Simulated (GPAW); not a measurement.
The system is MoSe.

```
Mo Se
1.0
     0.00000    2.89288    2.89288
     2.89288    0.00000    2.89288
     2.89288    2.89288    0.00000
Mo Se
1 1
Direct
  0.00000 0.00000 0.00000
  0.50000 0.50000 0.50000
```

The cell was built by a generator and needn't be a form met in nature.

```yaml
Program: GPAW 26.7.0
Task: relaxation of cell and atoms
Functional: PBE
Dispersion: D3(BJ)+ATM
Potentials_or_basis: GPAW PAW data sets (gpaw-data 1.2.1)
Cutoff: 600 eV
Basis: pw
k_mesh: 8 × 8 × 8
Occupations: fermi-dirac, width 0.05 eV
Spin: no spin polarisation
```

At the start: pressure -23.3 GPa; volume 24.21 Å³/atom.

Problem. How do energy, volume and symmetry change on relaxing?

Solution. Over 5 steps the energy falls by 602.0 meV/atom and the volume is 17.28 Å³/atom (-28.6 %); space group Fm-3m (No. 225, to 0.05 Å).

The path:
```csv
step,energy change (eV),largest force (eV/Å),pressure (GPa),volume (Å³)
1,0.0000,0.0000,-23.27,48.42
2,-0.4999,0.0000,-21.85,44.90
3,-1.1800,0.0000,6.26,33.27
4,-1.2004,0.0000,-2.20,35.06
5,-1.2040,0.0000,-0.11,34.57
```

Final structure:
```
Mo Se
1.0
     0.00000    2.58548    2.58548
     2.58548    0.00000    2.58548
     2.58548    2.58548    0.00000
Mo Se
1 1
Direct
  0.00000 0.00000 0.00000
  0.50000 0.50000 0.50000
```

Caveat: the real-space grid changes only in steps as the cell moves; the volume moved by over 15 % at a fixed basis, so the end points are rough; pairwise dispersion overbinds metals, which lowers pressure and volume.

Time and hardware: the GPAW run behind this (2 atoms in its input) took 41 s of wall time on one thread of AMD EPYC 9R45 (Zen 5). The host was shared, so the time is rough.
